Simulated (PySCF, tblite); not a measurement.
**C5H14GeO2: geometry, infrared bands and NMR shifts**

Aim: predict the infrared bands and NMR shifts of C5H14GeO2 (`CC[C@](C)(CO)[O][GeH3]`).

Programs: tblite 0.8.0 and PySCF 2.14.0, with density-fitted response routines of our own. Each step states its level of theory. These are calculated values for one molecule in the gas phase, unless marked as measured. Atoms count from 0, in the outputs and in this text.

## 1. The starting structure

22 atoms, charge 0, multiplicity 1; geometry from: force field or distance geometry start.

Bonds of the start (Å): C0–C1 1.53, C1–C2 1.54, C2–C3 1.55, C2–C4 1.56, C4–O5 1.41, C2–O6 1.44, O6–Ge7 1.81, C0–H8 1.11, C0–H9 1.11, C0–H10 1.12, C1–H11 1.11, C1–H12 1.13, C3–H13 1.10, C3–H14 1.12, C3–H15 1.12, C4–H16 1.11, C4–H17 1.11, O5–H18 0.99, Ge7–H19 1.55, Ge7–H20 1.55, Ge7–H21 1.56.

## 2. Optimising the geometry with GFN2-xTB

The job: settings as JSON, then the geometry in Å.

```
{"job": {"kind": "relax", "xc": "GFN2-xTB", "basis": "xTB"}, "charge": 0, "multiplicity": 1}
C      2.401000     0.243000    -0.909800
C      1.347200    -0.774700    -0.454300
C      0.049000    -0.148300     0.101800
C      0.370700     0.700100     1.352900
C     -0.920900    -1.307400     0.485400
O     -1.380100    -1.960800    -0.678100
O     -0.493400     0.660800    -0.955400
Ge    -2.025500     1.522000    -0.513700
H      3.255200    -0.289200    -1.370600
H      2.774600     0.832300    -0.046200
H      1.957500     0.932100    -1.667200
H      1.109000    -1.433100    -1.312600
H      1.813900    -1.425700     0.340300
H      0.863600     1.648500     1.076700
H      1.045000     0.139900     2.043100
H     -0.546000     0.934000     1.954600
H     -0.391700    -2.030300     1.139600
H     -1.792000    -0.931800     1.056000
H     -1.975400    -2.683200    -0.356900
H     -1.813000     2.503300     0.666100
H     -2.481800     2.369900    -1.732600
H     -3.177400     0.518000    -0.219800
```

On the command line:

```console
$ OMP_NUM_THREADS=1 python probes_run.py task.json out
```

This one command runs all jobs of the session in turn.

The log of the run:

```text
step      E/eV     max force
  0    -759.30422    1.527
  1    -759.44080    1.136
  2    -759.52643    0.608
  3    -759.56544    0.455
  4    -759.59243    0.376
  5    -759.60736    0.350
  6    -759.62063    0.306
  7    -759.63224    0.289
  8    -759.64539    0.226
  9    -759.65750    0.209
 10    -759.66697    0.205
 11    -759.67353    0.208
 12    -759.68007    0.194
 13    -759.68837    0.277
 14    -759.69743    0.336
 15    -759.70514    0.260
 16    -759.71072    0.154
 17    -759.71493    0.139
 18    -759.71869    0.168
 19    -759.72238    0.166
 20    -759.72599    0.141
 21    -759.72966    0.150
 22    -759.73359    0.141
 23    -759.73776    0.141
 24    -759.74171    0.144
 25    -759.74487    0.107
 26    -759.74713    0.115
 27    -759.74881    0.092
 28    -759.75039    0.109
 29    -759.75218    0.098
 30    -759.75430    0.107
 31    -759.75673    0.114
 32    -759.75927    0.151
 33    -759.76162    0.160
 34    -759.76361    0.105
 35    -759.76535    0.117
 36    -759.76705    0.117
 37    -759.76888    0.127
 38    -759.77077    0.130
 39    -759.77249    0.088
 40    -759.77397    0.096
 41    -759.77530    0.095
 42    -759.77663    0.098
 43    -759.77799    0.076
 44    -759.77939    0.083
 45    -759.78078    0.089
 46    -759.78206    0.106
 47    -759.78316    0.081
 48    -759.78418    0.069
 49    -759.78537    0.079
 50    -759.78696    0.125
 51    -759.78888    0.154
 52    -759.79069    0.119
 53    -759.79199    0.085
 54    -759.79276    0.077
 55    -759.79347    0.064
 56    -759.79412    0.050
 57    -759.79471    0.066
 58    -759.79523    0.069
 59    -759.79593    0.064
 60    -759.79662    0.062
 61    -759.79727    0.051
 62    -759.79784    0.065
 63    -759.79842    0.076
 64    -759.79903    0.071
 65    -759.79958    0.062
 66    -759.79998    0.040
 67    -759.80023    0.035
 68    -759.80043    0.028
 69    -759.80065    0.036
 70    -759.80088    0.039
 71    -759.80111    0.031
 72    -759.80133    0.030
 73    -759.80156    0.037
 74    -759.80190    0.054
 75    -759.80241    0.069
 76    -759.80308    0.062
 77    -759.80374    0.051
 78    -759.80433    0.047
 79    -759.80486    0.067
 80    -759.80543    0.072
 81    -759.80606    0.060
 82    -759.80664    0.065
 83    -759.80713    0.056
 84    -759.80762    0.068
 85    -759.80818    0.066
 86    -759.80903    0.053
 87    -759.80973    0.066
 88    -759.81072    0.067
 89    -759.81182    0.068
 90    -759.81298    0.066
 91    -759.81368    0.087
 92    -759.81348    0.124
 93    -759.81524    0.081
 94    -759.81595    0.067
 95    -759.81707    0.069
 96    -759.81768    0.056
 97    -759.81845    0.069
 98    -759.81974    0.070
 99    -759.82002    0.246
100    -759.82414    0.115
101    -759.83144    0.174
102    -759.83551    0.341
103    -759.84246    0.262
104    -759.84105    0.305
105    -759.84250    0.279
106    -759.84190    0.275
107    -759.84318    0.273
108    -759.84406    0.280
109    -759.84826    0.342
110    -759.85572    0.397
111    -759.87175    0.792
112    -759.88261    0.531
113    -759.90016    0.756
114    -759.90107    0.580
115    -759.92507    0.180
116    -759.93535    0.301
117    -759.95782    0.360
118    -759.97291    0.235
119    -759.97964    0.152
120    -759.98278    0.132
121    -759.98589    0.163
122    -759.98867    0.119
123    -759.99177    0.116
124    -759.99561    0.174
125    -759.99846    0.166
126    -760.00290    0.161
127    -760.00624    0.139
128    -760.00955    0.122
129    -760.01237    0.108
130    -760.01500    0.125
131    -760.01735    0.112
132    -760.02000    0.099
133    -760.02271    0.094
134    -760.02539    0.098
135    -760.02716    0.090
136    -760.02907    0.111
137    -760.03059    0.104
138    -760.03193    0.075
139    -760.03304    0.090
140    -760.03416    0.087
141    -760.03525    0.080
142    -760.03621    0.059
143    -760.03699    0.053
144    -760.03767    0.058
145    -760.03827    0.075
146    -760.03879    0.075
147    -760.03926    0.059
148    -760.03976    0.050
149    -760.04028    0.042
150    -760.04074    0.056
151    -760.04107    0.031
152    -760.04133    0.048
153    -760.04157    0.032
154    -760.04176    0.027
155    -760.04188    0.020
156    -760.04195    0.017
157    -760.04200    0.017
158    -760.04207    0.020
159    -760.04213    0.021
160    -760.04220    0.017
161    -760.04225    0.019
162    -760.04231    0.019
163    -760.04238    0.023
164    -760.04249    0.028
165    -760.04261    0.028
166    -760.04272    0.027
167    -760.04282    0.022
168    -760.04289    0.017
169    -760.04296    0.019
170    -760.04303    0.020
171    -760.04308    0.018
172    -760.04312    0.016
173    -760.04316    0.012
174    -760.04319    0.013
175    -760.04321    0.010
176    -760.04323    0.008
```

Step by step: (not every step is listed)

```csv
step,energy from step 0 (eV),largest force (eV/Å)
0,0.0000,1.5267
1,-0.1366,1.1356
2,-0.2222,0.6083
3,-0.2612,0.4546
4,-0.2882,0.3761
5,-0.3031,0.3498
6,-0.3164,0.3061
7,-0.3280,0.2894
8,-0.3412,0.2261
24,-0.4375,0.1441
40,-0.4697,0.0956
56,-0.4899,0.0504
72,-0.4971,0.0297
88,-0.5065,0.0671
104,-0.5368,0.3051
120,-0.6786,0.1317
136,-0.7249,0.1106
152,-0.7371,0.0484
168,-0.7387,0.0172
171,-0.7389,0.0181
172,-0.7389,0.0160
173,-0.7389,0.0118
174,-0.7390,0.0135
175,-0.7390,0.0105
176,-0.7390,0.0081
```

Close pairs (by a distance rule), those that changed most:

```
   bond  before (Å)  after (Å)  change (Å)
 O6–Ge7       1.812      1.747      -0.065
Ge7–H21       1.556      1.497      -0.059
Ge7–H20       1.553      1.500      -0.054
Ge7–H19       1.549      1.507      -0.043
 C1–H12       1.128      1.092      -0.036
  C2–O6       1.438      1.401      -0.036
 C3–H15       1.121      1.088      -0.034
 C3–H14       1.116      1.087      -0.029
```

The end geometry stands in the next job.

## 3. Vibrational analysis with GFN2-xTB

The job: settings as JSON, then the geometry in Å.

```
{"job": {"kind": "ir", "xc": "GFN2-xTB", "basis": "xTB"}, "charge": 0, "multiplicity": 1}
C      2.103360     0.357045    -1.054364
C      1.065523    -0.627128    -0.534088
C      0.104316    -0.010465     0.497681
C      0.847201     0.472375     1.745577
C     -0.922309    -1.079666     0.908985
O     -1.667844    -1.424304    -0.234824
O     -0.559309     1.097200    -0.046885
Ge    -1.920635     1.097951    -1.142073
H      2.623617    -0.066106    -1.910459
H      2.839184     0.592226    -0.289402
H      1.615182     1.277478    -1.366629
H      0.451918    -0.976852    -1.366894
H      1.557744    -1.491466    -0.083268
H      1.481562     1.312607     1.482375
H      1.455262    -0.324610     2.165056
H      0.132163     0.809190     2.492597
H     -0.405172    -1.958030     1.315238
H     -1.574429    -0.653300     1.681354
H     -2.412877    -1.976597     0.019368
H     -3.215907     0.790695    -0.436625
H     -1.880155     2.556701    -1.487252
H     -1.728802     0.244441    -2.356317
```

The log of the run:

```text
mode    cm-1     km/mol
  1      57.2      0.46
  2     106.1      1.15
  3     131.8      4.76
  4     168.7      7.41
  5     179.3      2.61
  6     212.4      6.98
  7     235.3      1.09
  8     266.4     12.08
  9     281.2     13.39
 10     300.9      3.58
 11     324.5    115.72
 12     354.0      2.30
 13     399.2      8.64
 14     480.7      0.28
 15     519.5     41.44
 16     580.1    116.04
 17     587.9     40.60
 18     650.7    107.92
 19     765.1    207.60
 20     786.7    108.47
 21     816.3    150.45
 22     824.5     31.86
 23     858.4    183.69
 24     918.2      2.67
 25     964.3     45.39
 26     986.9      2.19
 27    1033.8     36.48
 28    1039.4     26.87
 29    1092.0     23.46
 30    1094.8     40.75
 31    1145.8    103.25
 32    1175.2     16.25
 33    1197.6     25.90
 34    1213.0     15.58
 35    1263.2     34.05
 36    1274.6     22.52
 37    1337.9      2.24
 38    1356.0     12.61
 39    1395.5      6.42
 40    1408.9      2.76
 41    1468.2      0.86
 42    1475.1      2.54
 43    1478.5      0.52
 44    1492.8      5.39
 45    1498.8      2.89
 46    1512.2      0.32
 47    1907.1    202.79
 48    1994.6    432.21
 49    2028.4    509.22
 50    2896.2     69.37
 51    2915.8     52.95
 52    2969.2     53.44
 53    2981.6     22.78
 54    3032.0     44.64
 55    3032.3     28.86
 56    3035.7      4.74
 57    3037.8     66.65
 58    3040.1     36.53
 59    3064.0     15.25
 60    3561.9     16.08
```

The strongest bands and the atoms that carry them (share of the mass-weighted mode):

```csv
cm⁻¹,km/mol,atoms
324,115.7,H18 72 %
580,116.0,"H19 45 %, H21 21 %, H20 14 %"
765,207.6,"H21 20 %, H19 16 %, H20 14 %, C1 11 %"
816,150.4,"H21 52 %, H19 21 %, H20 13 %"
858,183.7,"H19 47 %, H20 46 %"
1907,202.8,"H19 80 %, H21 12 %"
1995,432.2,"H21 46 %, H20 34 %, H19 19 %"
2028,509.2,"H20 57 %, H21 41 %"
```

## 4. NMR shieldings: PBE0/pcSseg-1

The job, as its differences from that of step 3:

```diff
@@ -1,2 +1,2 @@
-{"job": {"kind": "ir", "xc": "GFN2-xTB", "basis": "xTB"}, "charge": 0, "multiplicity": 1}
+{"job": {"kind": "nmr", "xc": "PBE0", "basis": "pcSseg-1"}, "charge": 0, "multiplicity": 1}
 C      2.103360     0.357045    -1.054364
```

Method: GIAO PBE0/pcSseg-1 NMR shielding, non-relativistic, gas phase.

The log of the run:

```text
coarse grid: 78288 points
cycle   1  E = -2425.2868333568  dE =  2.379e-01  |g| = 1.244e+00  |ddm| = 4.088e+00
cycle   2  E = -2425.0101678582  dE =  2.767e-01  |g| = 1.715e+00  |ddm| = 2.122e+00
cycle   3  E = -2425.4691576775  dE = -4.590e-01  |g| = 2.894e-01  |ddm| = 1.598e+00
cycle   4  E = -2425.4830725420  dE = -1.391e-02  |g| = 8.137e-02  |ddm| = 2.593e-01
cycle   5  E = -2425.4840129993  dE = -9.405e-04  |g| = 2.202e-02  |ddm| = 7.364e-02
cycle   6  E = -2425.4840899632  dE = -7.696e-05  |g| = 6.507e-03  |ddm| = 1.876e-02
cycle   7  E = -2425.4840965782  dE = -6.615e-06  |g| = 8.573e-04  |ddm| = 5.334e-03
final grid: 166704 points
cycle   8  E = -2425.4841259204  dE = -1.663e-07  |g| = 9.903e-04  |ddm| = 4.105e-03
cycle   9  E = -2425.4841257831  dE =  1.373e-07  |g| = 1.361e-03  |ddm| = 2.027e-03
cycle  10  E = -2425.4841261000  dE = -3.169e-07  |g| = 1.024e-04  |ddm| = 1.105e-03
cycle  11  E = -2425.4841261019  dE = -1.923e-09  |g| = 2.953e-05  |ddm| = 1.029e-04
cycle  12  E = -2425.4841261020  dE = -1.123e-10  |g| = 5.212e-06  |ddm| = 2.253e-05
converged SCF energy = -2425.4841261020

GIAO shielding tensors (ppm)
atom      isotropic    diamagn.    paramagn.     s11        s22        s33       span
  0 C      177.861     246.443     -68.581    170.792    175.538    187.254     16.462
  1 C      155.494     249.386     -93.891    134.602    158.022    173.858     39.256
  2 C      111.673     242.422    -130.749     94.150    100.048    140.822     46.671
  3 C      161.774     247.477     -85.703    140.185    155.972    189.165     48.980
  4 C      110.089     247.564    -137.475     87.879    103.319    139.069     51.190
  5 O      297.076     390.658     -93.582    249.556    269.355    372.319    122.762
  6 O      312.641     405.135     -92.494    285.024    306.888    346.012     60.988
  7 Ge    1432.410    2755.574   -1323.164   1312.880   1345.204   1639.146    326.266
  8 H       30.773      28.508       2.265     25.893     27.763     38.663     12.770
  9 H       30.756      30.109       0.647     25.539     29.473     37.256     11.718
 10 H       30.324      30.964      -0.640     24.753     31.289     34.930     10.177
 11 H       29.309      32.881      -3.572     24.217     31.109     32.603      8.386
 12 H       30.792      32.847      -2.055     25.789     29.715     36.873     11.085
 13 H       29.965      31.220      -1.256     25.779     29.225     34.890      9.111
 14 H       31.214      31.145       0.069     27.108     28.226     38.309     11.201
 15 H       30.811      30.865      -0.054     26.812     28.908     36.714      9.902
 16 H       27.889      31.693      -3.804     23.307     28.023     32.336      9.028
 17 H       27.862      32.615      -4.753     23.371     28.205     32.010      8.639
 18 H       31.051      31.964      -0.913     21.169     26.658     45.325     24.155
 19 H       26.764      29.567      -2.803     19.503     23.140     37.649     18.145
 20 H       27.122      29.307      -2.185     19.414     22.838     39.114     19.700
 21 H       26.563      29.538      -2.975     19.892     23.330     36.466     16.574
```

Run time: 99 s. Hardware: 1 thread of Arm Neoverse N1, shared host; peak memory 1 GiB.

Shifts follow as δ = σ(reference) − σ, with reference shieldings (ppm) from runs at the same level and on the same kind of geometry: 1H TMS 31.72, 13C TMS 186.9, 17O H2O 336.1, 73Ge GeMe4 1331. The references are single molecules in the gas phase, so shifts against H2O, NH3, PH3, H3PO4 or CFCl3 are not on the usual liquid scales and can be off by tens of ppm. Atoms listed in one row are averaged.

| atoms | environment | σ (ppm) | δ (ppm) |
| --- | --- | --- | --- |
| C4 | sp3 CH2 bonded to O | 110.1 | 76.8 |
| C2 | fully substituted sp3 carbon bonded to O | 111.7 | 75.3 |
| C1 | sp3 CH2 | 155.5 | 31.4 |
| C3 | methyl carbon | 161.8 | 25.2 |
| C0 | methyl carbon | 177.9 | 9.1 |
| H19, H20, H21 | hydrogen on a germanium bonded to O | 26.82 | 4.90 |
| H17 | hydrogen on an sp3 CH2 bonded to O | 27.86 | 3.86 |
| H16 | hydrogen on an sp3 CH2 bonded to O | 27.89 | 3.83 |
| H11 | hydrogen on an sp3 CH2 | 29.31 | 2.41 |
| H8, H9, H10 | hydrogen on a methyl carbon | 30.62 | 1.10 |
| H13, H14, H15 | hydrogen on a methyl carbon | 30.66 | 1.05 |
| H12 | hydrogen on an sp3 CH2 | 30.79 | 0.92 |
| H18 | hydrogen on an alcohol oxygen | 31.05 | 0.67 |
| O5 | alcohol oxygen | 297.1 | 39.0 |
| O6 | oxygen bonded to C, Ge | 312.6 | 23.4 |
| Ge7 | germanium bonded to O, 3 H | 1432 | -101 |

The run also stored atomic charges by several schemes (e):

| atoms | Mulliken | IAO | Hirshfeld | ESP fit |
| --- | --- | --- | --- | --- |
| C0 | -0.25 | -0.42 | -0.12 | -0.38 |
| C1 | -0.18 | -0.27 | -0.08 | 0.10 |
| C2 | -0.18 | 0.24 | 0.08 | 0.55 |
| C3 | -0.15 | -0.43 | -0.13 | -0.68 |
| C4 | 0.13 | -0.07 | -0.01 | -0.15 |
| O5 | -0.45 | -0.53 | -0.18 | -0.63 |
| O6 | -0.71 | -0.62 | -0.22 | -0.45 |
| Ge7 | 0.56 | 0.73 | 0.35 | 0.41 |

Mayer bond orders: C0–C1 1.06, C1–C2 0.98, C2–C3 1.02, C2–C4 1.00, C4–O5 0.94, C2–O6 0.87, O6–Ge7 0.79.

## 5. Outcome

| quantity | value |
| --- | --- |
| strongest single infrared mode (GFN2-xTB) | 2028 cm⁻¹, 509 km/mol |
| zero-point energy (GFN2-xTB) | 111.8 kcal/mol |
| 13C shifts against TMS (PBE0/pcSseg-1) | 76.8, 75.3, 31.4, 25.2, 9.1 ppm |
| 1H shifts against TMS (PBE0/pcSseg-1, means over atoms taken as alike) | 4.90, 3.86, 3.83, 2.41, 1.10, 1.05, 0.92, 0.67 ppm |
| 17O shifts against H2O (PBE0/pcSseg-1) | 39.0, 23.4 ppm |
| 73Ge shifts against GeMe4 (PBE0/pcSseg-1) | -101 ppm |

**Reading.** Relaxing lowered the energy by 0.739 eV in 176 steps; the close pair that moved most is O6–Ge7, from 1.812 to 1.747 Å. All 60 modes are real, so the xTB geometry is a minimum. The strongest single mode, at 2028 cm⁻¹, moves mainly H20 and H21. GFN2-xTB is a fitted tight-binding method: band positions and strengths are rough. Its intensities can rank the bands wrongly. At PBE0/pcSseg-1: The largest span, 326 ppm, is at Ge7, where the paramagnetic term is -1323 ppm. Spin-orbit coupling is left out, which matters for shieldings and couplings at and beside the heavy atoms.
